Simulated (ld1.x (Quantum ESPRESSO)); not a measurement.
# Pseudopotential generation for Nb: PAW, LDA (PW92), part 2 of 2

Task: generate the file, and judge it by its errors in other configurations, its logarithmic derivatives, its ghosts and its cutoff.

ld1.x (Quantum ESPRESSO) 7.5; LDA (PW92), scalar-relativistic. Step numbers count through all parts.

**3. Configuration tests**

Contents of Nb.test.in:

```
 &input
   title='Nb', zed=41., rel=1, dft='PW', iswitch=2,
   config='[Kr] 4d4 5s1 5p0'
 /
 &test
   file_pseudo='Nb.UPF', nconf=10,
   configts(1)='4s2 4p6 4d4 5s1 5p0',
   configts(2)='4s2 4p6 4d4 5s0 5p0',
   configts(3)='4s2 4p6 4d3 5s0 5p0',
   configts(4)='4s2 4p6 4d2 5s0 5p0',
   configts(5)='4s2 4p6 4d3 5s2 5p0',
   configts(6)='4s2 4p6 4d1 5s0 5p0',
   configts(7)='4s2 4p6 4d3 5s1 5p1',
   configts(8)='4s2 4p6 4d3 5s1 5p0',
   configts(9)='4s2 4p6 4d4 5s1 5p0', lsdts(9)=1,
   configts(10)='4s2 4p6 4d4 5s0 5p0', lsdts(10)=1
 /
```

Command:

```sh
$ ld1.x < Nb.test.in > Nb.test.out
```

Nb.test.out, the pseudopotential blocks:

```text
     ---------------------- Testing the pseudopotential ----------------------

     Nb
     scalar relativistic calculation

     atomic number is 41.00   valence charge is 13.00
     dft =SLA  PW   NOGX NOGC   lsd =0 sic =0 latt =0  beta=0.20 tr2=1.0E-14
     mesh =1227 r(mesh) = 100.62774 xmin = -7.00 dx = 0.01250

     n l     nl             e AE (Ry)        e PS (Ry)    De AE-PS (Ry)
     1 0     4S   1( 2.00)       -4.29700       -4.29699       -0.00001
     2 1     4P   1( 6.00)       -2.54390       -2.54389       -0.00000
     3 2     4D   1( 4.00)       -0.23575       -0.23574       -0.00001
     2 0     5S   1( 1.00)       -0.30832       -0.30832       -0.00000
     3 1     5P   1( 0.00)       -0.08972       -0.08972       -0.00000

     eps = 7.1E-15  iter =  7

     Etot =   -7631.091569 Ry,   -3815.545785 Ha, -103826.290084 eV
     Etotps =  -325.266588 Ry,    -162.633294 Ha,   -4425.477380 eV

     Ekin =     164.616818 Ry,      82.308409 Ha,    2239.725905 eV
     Encl =    -353.628708 Ry,    -176.814354 Ha,   -4811.363678 eV
     Ehrt =      92.844584 Ry,      46.422292 Ha,    1263.214918 eV
     Ecxc =    -229.099282 Ry,    -114.549641 Ha,   -3117.054525 eV
     (Ecc =     -14.027271 Ry,      -7.013636 Ha,    -190.850745 eV)

     ---------------------- End of pseudopotential test ----------------------

     ---------------------- Testing the pseudopotential ----------------------

     Nb
     [...]
     n l     nl             e AE (Ry)        e PS (Ry)    De AE-PS (Ry)
     1 0     4S   1( 2.00)       -4.77463       -4.77492        0.00029
     2 1     4P   1( 6.00)       -3.02356       -3.02375        0.00019
     3 2     4D   1( 4.00)       -0.70169       -0.70172        0.00004
     2 0     5S   1( 0.00)       -0.71483       -0.71482       -0.00001
     3 1     5P   1( 0.00)       -0.43445       -0.43446        0.00000

     eps = 8.2E-15  iter = 16

     Etot =   -7630.583798 Ry,   -3815.291899 Ha, -103819.381499 eV
     Etotps =  -324.758728 Ry,    -162.379364 Ha,   -4418.567597 eV
     dEtot_ae =       0.507772 Ry
     dEtot_ps =       0.507860 Ry,   Delta E=      -0.000088 Ry

     [...]
     ---------------------- End of pseudopotential test ----------------------

     ---------------------- Testing the pseudopotential ----------------------

     Nb
     [...]
     n l     nl             e AE (Ry)        e PS (Ry)    De AE-PS (Ry)
     1 0     4S   1( 2.00)       -5.58719       -5.58600       -0.00118
     2 1     4P   1( 6.00)       -3.82330       -3.82247       -0.00083
     3 2     4D   1( 3.00)       -1.42025       -1.41992       -0.00033
     2 0     5S   1( 0.00)       -1.26362       -1.26359       -0.00003
     3 1     5P   1( 0.00)       -0.90638       -0.90670        0.00032

     eps = 7.6E-15  iter = 19

     Etot =   -7629.534689 Ry,   -3814.767344 Ha, -103805.107646 eV
     Etotps =  -323.709714 Ry,    -161.854857 Ha,   -4404.295026 eV
     dEtot_ae =       1.556880 Ry
     dEtot_ps =       1.556874 Ry,   Delta E=       0.000006 Ry

     [...]
     ---------------------- End of pseudopotential test ----------------------

     ---------------------- Testing the pseudopotential ----------------------

     Nb
     [...]
     n l     nl             e AE (Ry)        e PS (Ry)    De AE-PS (Ry)
     1 0     4S   1( 2.00)       -6.54342       -6.53867       -0.00476
     2 1     4P   1( 6.00)       -4.75906       -4.75564       -0.00342
     3 2     4D   1( 2.00)       -2.26320       -2.26133       -0.00187
     2 0     5S   1( 0.00)       -1.89119       -1.89075       -0.00044
     3 1     5P   1( 0.00)       -1.46184       -1.46341        0.00157

     eps = 2.1E-15  iter = 20

     Etot =   -7627.702050 Ry,   -3813.851025 Ha, -103780.173321 eV
     Etotps =  -321.878016 Ry,    -160.939008 Ha,   -4379.373514 eV
     dEtot_ae =       3.389520 Ry
     dEtot_ps =       3.388572 Ry,   Delta E=       0.000948 Ry

     [...]
     ---------------------- End of pseudopotential test ----------------------

     ---------------------- Testing the pseudopotential ----------------------

     Nb
     [...]
     n l     nl             e AE (Ry)        e PS (Ry)    De AE-PS (Ry)
     1 0     4S   1( 2.00)       -4.47233       -4.47130       -0.00103
     2 1     4P   1( 6.00)       -2.70986       -2.70919       -0.00068
     3 2     4D   1( 3.00)       -0.35108       -0.35089       -0.00019
     2 0     5S   1( 2.00)       -0.35697       -0.35699        0.00002
     3 1     5P   1( 0.00)       -0.11437       -0.11439        0.00002

     eps = 8.4E-15  iter = 20

     Etot =   -7631.132447 Ry,   -3815.566224 Ha, -103826.846258 eV
     Etotps =  -325.307694 Ry,    -162.653847 Ha,   -4426.036660 eV
     dEtot_ae =      -0.040878 Ry
     dEtot_ps =      -0.041106 Ry,   Delta E=       0.000228 Ry

     [...]
     ---------------------- End of pseudopotential test ----------------------

     ---------------------- Testing the pseudopotential ----------------------

     Nb
     [...]
     n l     nl             e AE (Ry)        e PS (Ry)    De AE-PS (Ry)
     1 0     4S   1( 2.00)       -7.60837       -7.59723       -0.01114  !
     2 1     4P   1( 6.00)       -5.79733       -5.78919       -0.00814  !
     3 2     4D   1( 1.00)       -3.20403       -3.19861       -0.00542  !
     2 0     5S   1( 0.00)       -2.58186       -2.58131       -0.00055
     3 1     5P   1( 0.00)       -2.08500       -2.09013        0.00513  !

     eps = 8.4E-15  iter = 17

     Etot =   -7624.975918 Ry,   -3812.487959 Ha, -103743.082417 eV
     Etotps =  -319.155207 Ry,    -159.577603 Ha,   -4342.327805 eV
     dEtot_ae =       6.115651 Ry
     dEtot_ps =       6.111381 Ry,   Delta E=       0.004270 Ry

     [...]
     ---------------------- End of pseudopotential test ----------------------

     ---------------------- Testing the pseudopotential ----------------------

     Nb
     [...]
     n l     nl             e AE (Ry)        e PS (Ry)    De AE-PS (Ry)
     1 0     4S   1( 2.00)       -4.56787       -4.56656       -0.00131
     2 1     4P   1( 6.00)       -2.80509       -2.80412       -0.00097
     3 2     4D   1( 3.00)       -0.43655       -0.43620       -0.00034
     2 0     5S   1( 1.00)       -0.41603       -0.41598       -0.00005
     3 1     5P   1( 1.00)       -0.16098       -0.16100        0.00002

     eps = 8.7E-15  iter = 17

     Etot =   -7630.883955 Ry,   -3815.441977 Ha, -103823.465347 eV
     Etotps =  -325.059208 Ry,    -162.529604 Ha,   -4422.655826 eV
     dEtot_ae =       0.207614 Ry
     dEtot_ps =       0.207380 Ry,   Delta E=       0.000234 Ry

     [...]
     ---------------------- End of pseudopotential test ----------------------

     ---------------------- Testing the pseudopotential ----------------------

     Nb
     [...]
     n l     nl             e AE (Ry)        e PS (Ry)    De AE-PS (Ry)
     1 0     4S   1( 2.00)       -4.99087       -4.98987       -0.00100
     2 1     4P   1( 6.00)       -3.22850       -3.22783       -0.00067
     3 2     4D   1( 3.00)       -0.85302       -0.85279       -0.00023
     2 0     5S   1( 1.00)       -0.79303       -0.79302       -0.00000
     3 1     5P   1( 0.00)       -0.49243       -0.49249        0.00006

     eps = 7.5E-15  iter = 25

     Etot =   -7630.561826 Ry,   -3815.280913 Ha, -103819.082561 eV
     Etotps =  -324.736980 Ry,    -162.368490 Ha,   -4418.271690 eV
     dEtot_ae =       0.529743 Ry
     dEtot_ps =       0.529608 Ry,   Delta E=       0.000135 Ry

     [...]
     ---------------------- End of pseudopotential test ----------------------

     ---------------------- Testing the pseudopotential ----------------------

     Nb
     [...]
     n l     nl             e AE (Ry)        e PS (Ry)    De AE-PS (Ry)
     1 0     4S   1( 1.00)       -4.32156       -4.32156        0.00000
     2 1     4P   1( 3.00)       -2.57588       -2.57583       -0.00005
     3 2     4D   1( 4.00)       -0.28007       -0.28010        0.00003
     2 0     5S   1( 1.00)       -0.34314       -0.34312       -0.00001
     3 1     5P   1( 0.00)       -0.10784       -0.10787        0.00003
     1 0     4S   2( 1.00)       -4.18834       -4.18794       -0.00040
     2 1     4P   2( 3.00)       -2.42658       -2.42637       -0.00022
     3 2     4D   2( 0.00)       -0.10725       -0.10691       -0.00035
     2 0     5S   2( 0.00)       -0.20441       -0.20435       -0.00007
     3 1     5P   2( 0.00)       -0.03045       -0.03039       -0.00006

     eps = 5.8E-15  iter = 20

     Etot =   -7631.291379 Ry,   -3815.645689 Ha, -103829.008629 eV
     Etotps =  -325.466803 Ry,    -162.733402 Ha,   -4428.201449 eV
     dEtot_ae =      -0.199809 Ry
     dEtot_ps =      -0.200215 Ry,   Delta E=       0.000406 Ry

     [...]
     ---------------------- End of pseudopotential test ----------------------

     ---------------------- Testing the pseudopotential ----------------------

     Nb
     [...]
     n l     nl             e AE (Ry)        e PS (Ry)    De AE-PS (Ry)
     1 0     4S   1( 1.00)       -4.81352       -4.81371        0.00020
     2 1     4P   1( 3.00)       -3.06970       -3.06978        0.00008
     3 2     4D   1( 4.00)       -0.75537       -0.75547        0.00010
     2 0     5S   1( 0.00)       -0.75062       -0.75062       -0.00000
     3 1     5P   1( 0.00)       -0.45597       -0.45610        0.00013
     1 0     4S   2( 1.00)       -4.67534       -4.67527       -0.00007
     2 1     4P   2( 3.00)       -2.91617       -2.91613       -0.00004
     3 2     4D   2( 0.00)       -0.58853       -0.58823       -0.00030
     2 0     5S   2( 0.00)       -0.63174       -0.63167       -0.00007
     3 1     5P   2( 0.00)       -0.37753       -0.37739       -0.00014

     eps = 8.3E-15  iter = 18

     Etot =   -7630.747320 Ry,   -3815.373660 Ha, -103821.606336 eV
     Etotps =  -324.922654 Ry,    -162.461327 Ha,   -4420.797914 eV
     dEtot_ae =       0.344249 Ry
     dEtot_ps =       0.343934 Ry,   Delta E=       0.000315 Ry

     [...]
     ---------------------- End of pseudopotential test ----------------------
```

The tests as a table, with energies relative to 4s2 4p6 4d4 5s1 5p0. Spin-polarised rows fill open shells by Hund's rule and count from the unpolarised reference.

| valence configuration | charge | ΔE all-electron (eV) | error AE − PS (meV) |
| --- | --- | --- | --- |
| 4s2 4p6 4d4 5s0 5p0 | +1 | 6.909 | -1.2 |
| 4s2 4p6 4d3 5s0 5p0 | +2 | 21.182 | +0.1 |
| 4s2 4p6 4d2 5s0 5p0 | +3 | 46.117 | +13 |
| 4s2 4p6 4d3 5s2 5p0 | 0 | -0.556 | +3.1 |
| 4s2 4p6 4d1 5s0 5p0 | +4 | 83.208 | +58 |
| 4s2 4p6 4d3 5s1 5p1 | 0 | 2.825 | +3.2 |
| 4s2 4p6 4d3 5s1 5p0 | +1 | 7.208 | +1.8 |
| 4s2 4p6 4d4 5s1 5p0 (spin-polarised) | 0 | -2.719 | +5.5 |
| 4s2 4p6 4d4 5s0 5p0 (spin-polarised) | +1 | 4.684 | +4.3 |

**4. Does it scatter like the atom?**

Taken from the files of the generation run. The phase is arctan(r·u′/u) with u = r·R, unwrapped, with energies in Ry. A pole is an energy at which the radial function vanishes at the test radius. The pseudo phase is shifted by a multiple of π to meet the all-electron one at the reference energy. Levels narrower than the energy grid can be missing from the poles. Left out: p, where the overlap operator is not positive , so their phases aren't trusted. The last column is the largest difference on the grid between −1 and +1 Ry.

```tsv
channel	radius (bohr)	reference (Ry)	poles AE	poles PS	window around the reference with phases within 0.05 rad (Ry)	largest difference near zero (rad)
s	2.24	-0.31	-4.09	-4.09, 1.15	below 1.1	0.000
d	2.24	-0.24	0.99	0.99	the whole range	0.000
```

Phases (rad) along the scan:

```csv
E (Ry),s AE,s PS,d AE,d PS
-6.00,1.329,1.330,1.382,1.382
-5.48,1.291,1.291,1.373,1.373
-4.96,1.190,1.190,1.361,1.361
-4.44,-0.557,-0.557,1.347,1.347
-3.92,-1.642,-1.642,1.330,1.330
-3.40,-1.736,-1.736,1.309,1.309
-2.88,-1.784,-1.784,1.280,1.279
-2.36,-1.826,-1.826,1.237,1.237
-1.84,-1.871,-1.871,1.169,1.169
-1.32,-1.928,-1.928,1.036,1.036
-0.80,-2.010,-2.010,0.666,0.666
-0.28,-2.142,-2.142,-0.568,-0.568
0.24,-2.388,-2.388,-1.302,-1.302
0.76,-2.896,-2.896,-1.518,-1.518
1.28,-3.633,-6.766,-1.624,-1.624
1.80,-4.114,-7.252,-1.698,-1.698
2.32,-4.346,-7.485,-1.767,-1.767
2.84,-4.472,-7.611,-1.846,-1.846
3.36,-4.550,-7.689,-1.956,-1.957
3.88,-4.604,-7.743,-2.150,-2.153
4.40,-4.644,-7.783,-2.576,-2.588
4.92,-4.675,-7.814,-3.421,-3.446
```

**5. Cutoff and ghost test in a Bessel basis**

A separate test, outside the generator: the pseudo-atom's Hamiltonian at the reference potential is diagonalised in spherical Bessel functions j_l(qr) that vanish at 20 bohr, with q² up to the cutoff.

No cutoffs are read. The overlap operator is not positive in p (lowest eigenvalue -0.197), so the test is not defined there. The ghost test is not conclusive.

**6. Outcome**

The summary covers parts 1 to 2.

| quantity | value |
| --- | --- |
| cutoffs | not determined |
| bound ghosts | not determined |
| largest test error (AE − PS), unpolarised tests | +58 meV, for 4s2 4p6 4d1 5s0 5p0 |
| largest phase difference near zero energy, channels read | 0.000 rad |
| lowest eigenvalue of the overlap (Bessel basis) | -0.197 (p) |
| density cutoff estimated by the generator | 282 Ry |

What this shows: The overlap operator is not positive definite in p, so a plane-wave run would break down once the basis is large enough. The worst unpolarised test, 4s2 4p6 4d1 5s0 5p0, is off by 58 meV on 83.2 eV; by total energies transferability rates as fair. That test lies far up in energy; among those under 40 eV, nearer to bonding, the largest error is 3.2 meV. No cutoffs are read. Ghosts could not be judged. Near zero energy the phases of the channels with partial waves that could be evaluated agree within 0.001 rad. The pseudo curves have a pole with no partner nearby in the atom's: s at 1.15 Ry. At positive energy that is a spurious or a displaced resonance. These are tests on the free atom; a crystal test is still owed.

Run time: the calculation behind this took 3 s of wall time on one thread of Arm Neoverse V1. The machine was shared with other jobs.
